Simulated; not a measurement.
**[BF4]− (SMILES F[B-](F)(F)F) at CCSD(T)/aug-cc-pVDZ**

Aim: the vertical ionisation energy of [BF4]− at CCSD(T)/aug-cc-pVDZ, from 2 runs. 

The results are computed with an electronic-structure code.

## 1. Starting point

The species is [BF4]− (5 atoms), meant as a singlet with charge -1. SMILES: `F[B-](F)(F)F`. The coordinates come from a PBE0-D4/def2-TZVPD relaxation.

Bond lengths: F1–B2 1.406 Å, B2–F3 1.406 Å, B2–F4 1.406 Å, B2–F5 1.406 Å. Angles: F1–B2–F3 109.5°, F1–B2–F4 109.5°, F1–B2–F5 109.5°, F3–B2–F4 109.5°, F3–B2–F5 109.5°, F4–B2–F5 109.5°.

## 2. The energy at CCSD(T)/aug-cc-pVDZ

molecule.yaml reads:

```yaml
crystal:
  periodic: [false, false, false]
  atoms:
    - {symbol: F, position_ang: [-0.057100, -0.040200, 1.404000]}
    - {symbol: B, position_ang: [0.000000, 0.000000, 0.000100]}
    - {symbol: F, position_ang: [0.948900, -0.931000, -0.457200]}
    - {symbol: F, position_ang: [-1.262500, -0.319100, -0.529700]}
    - {symbol: F, position_ang: [0.370700, 1.290300, -0.417200]}
basis:
  gaussian:
    orbitals: aug-cc-pVDZ
total_charge: -1
correlation:
  method: ccsd_t
  frozen_orbitals: {B: 1, F: 1}
accuracy: high
scf:
  omitted_lower_state_checks: [cluster_reference, increment]
```

Started as:

```sh
$ dft run molecule.yaml --threads 1 --pin off --max-ram 3480MiB --events-out events.jsonl --progress --plain --runs-dir runs
```

The program printed:

```text
Warning: RAYON_NUM_THREADS=1 ignored (pool sized by the plan → 1); use --threads N
Functional definition: HF
  name "HF"
  exchange = exact_x
  correlation = 0
these checks for a lower state are left out or cut short: cluster_reference, increment
2347 factors; integrals over basis functions are off by at most 2.7e-9 eV
mean field evaluation 1: about -11502.5552 eV, gradient 2.7e1 eV
mean field evaluation 2: about -11502.8525 eV, gradient 2.9e1 eV
mean field evaluation 4: about -11504.4754 eV, gradient 2.4e0 eV
mean field evaluation 8: about -11504.5027 eV, gradient 7.6e-2 eV
mean field evaluation 16: about -11504.5028 eV, gradient 8.8e-8 eV
mean field -11504.50278597 eV, -422.7826793522 hartree, gradient 8.8e-8 eV, S^2 0.000000; 0 other end points of the search recorded, 0 dependent functions left out
5 core orbitals not correlated: weight in the atoms' cores, before any rotation towards them, 1.000 or more for the frozen orbitals, at most 0.000 for the correlated occupied ones
reference -11504.50278597 eV, -422.7826793522 hartree; 16, 16 occupied and 94, 94 virtual orbitals, 2347 factors
second order -24.93638711 eV of doubles, -0.00000000 eV of singles
cycle   1  -24.52595577 eV  change    4.1e-1 eV  update   1.1e-1
cycle   2  -25.00749024 eV  change   -4.8e-1 eV  update   2.8e-2
cycle   3  -25.11472894 eV  change   -1.1e-1 eV  update   1.4e-2
cycle   4  -25.10459280 eV  change    1.0e-2 eV  update   2.4e-3
cycle   5  -25.10059487 eV  change    4.0e-3 eV  update   1.2e-3
cycle   6  -25.10099267 eV  change   -4.0e-4 eV  update   3.3e-4
cycle   7  -25.10112442 eV  change   -1.3e-4 eV  update   1.2e-4
cycle   8  -25.10105987 eV  change    6.5e-5 eV  update   3.6e-5
cycle   9  -25.10103632 eV  change    2.4e-5 eV  update   1.1e-5
cycle  10  -25.10104383 eV  change   -7.5e-6 eV  update   3.7e-6
cycle  11  -25.10104117 eV  change    2.7e-6 eV  update   9.7e-7
cycle  12  -25.10104125 eV  change   -7.9e-8 eV  update   2.5e-7
cycle  13  -25.10104156 eV  change   -3.1e-7 eV  update   9.5e-8
cycle  14  -25.10104154 eV  change    1.9e-8 eV  update   3.5e-8
cycle  15  -25.10104151 eV  change    3.1e-8 eV  update   9.8e-8
cycle  16  -25.10104151 eV  change    2.4e-9 eV  update   1.8e-8
cycle  17  -25.10104151 eV  change  -6.0e-10 eV  update   4.5e-9
cycle  18  -25.10104151 eV  change   3.0e-10 eV  update   1.5e-9
perturbative correction -0.58506240 eV, -0.0215006465 hartree
Total energy: -11530.18888987 eV, -423.7266262600 hartree
Checks for a lower state left out: cluster_reference, increment
```

Run time: 29 s. Hardware: 1 thread of AMD EPYC 9R45 (Zen 5), shared host; peak memory 1.2 GiB.

## 3. Doublet neutral BF4 at the same level

molecule.yaml: that of step 2 with these lines changed.

```diff
@@ -11,3 +11,2 @@
     orbitals: aug-cc-pVDZ
-total_charge: -1
 correlation:
@@ -15,4 +14,8 @@
   frozen_orbitals: {B: 1, F: 1}
-accuracy: high
 scf:
   omitted_lower_state_checks: [cluster_reference, increment]
+magnetization:
+  spin_polarized: true
+  initial_magnetization: 1
+accuracy: high
+total_charge: 0
```

Started as:

```sh
$ dft run molecule.yaml --threads 1 --pin off --max-ram 3480MiB --events-out events.jsonl --progress --plain --runs-dir runs
```

The program printed:

```text
Warning: RAYON_NUM_THREADS=1 ignored (pool sized by the plan → 1); use --threads N
[... 21 lines left out ...]
5 core orbitals not correlated: weight in the atoms' cores, before any rotation towards them, 1.000 or more for the frozen orbitals, at most 0.000 for the correlated occupied ones
[... 83 lines left out ...]
Total energy: -11521.94159730 eV, -423.4235438482 hartree
Checks for a lower state left out: cluster_reference, increment
```

It took 5.9 min on 1 thread of AMD EPYC 9R45 (Zen 5), shared host; peak memory 2.7 GiB.

## 4. Outcome

Level: CCSD(T)/aug-cc-pVDZ, 5 core orbitals frozen.

| quantity | value |
| --- | --- |
| singlet [BF4]−: total energy | -423.72663 Eh |
| singlet [BF4]−: correlation energy (5 core orbitals frozen) | -943.9 mEh |
| singlet [BF4]−: (T) correction | -21.50 mEh |
| singlet [BF4]−: T1 diagnostic | 0.014 |
| doublet neutral BF4: total energy | -423.42354 Eh |
| doublet neutral BF4: correlation energy (5 core orbitals frozen) | -914.3 mEh |
| doublet neutral BF4: (T) correction | -26.87 mEh |
| doublet neutral BF4: ⟨S²⟩ of the reference determinant | 0.756 |
| doublet neutral BF4: T1 diagnostic | 0.079 |
| vertical detachment energy (to the doublet neutral) | 8.247 eV |

**Reading.** Removing an electron at fixed nuclei costs 8.25 eV (796 kJ/mol). The triples (singlet [BF4]−) make up 2.3 % of the correlation energy. The T1 diagnostic (doublet neutral BF4) of 0.079 is above the customary mark for such species, so a single reference may not serve. The triples (doublet neutral BF4) make up 2.9 % of the correlation energy.
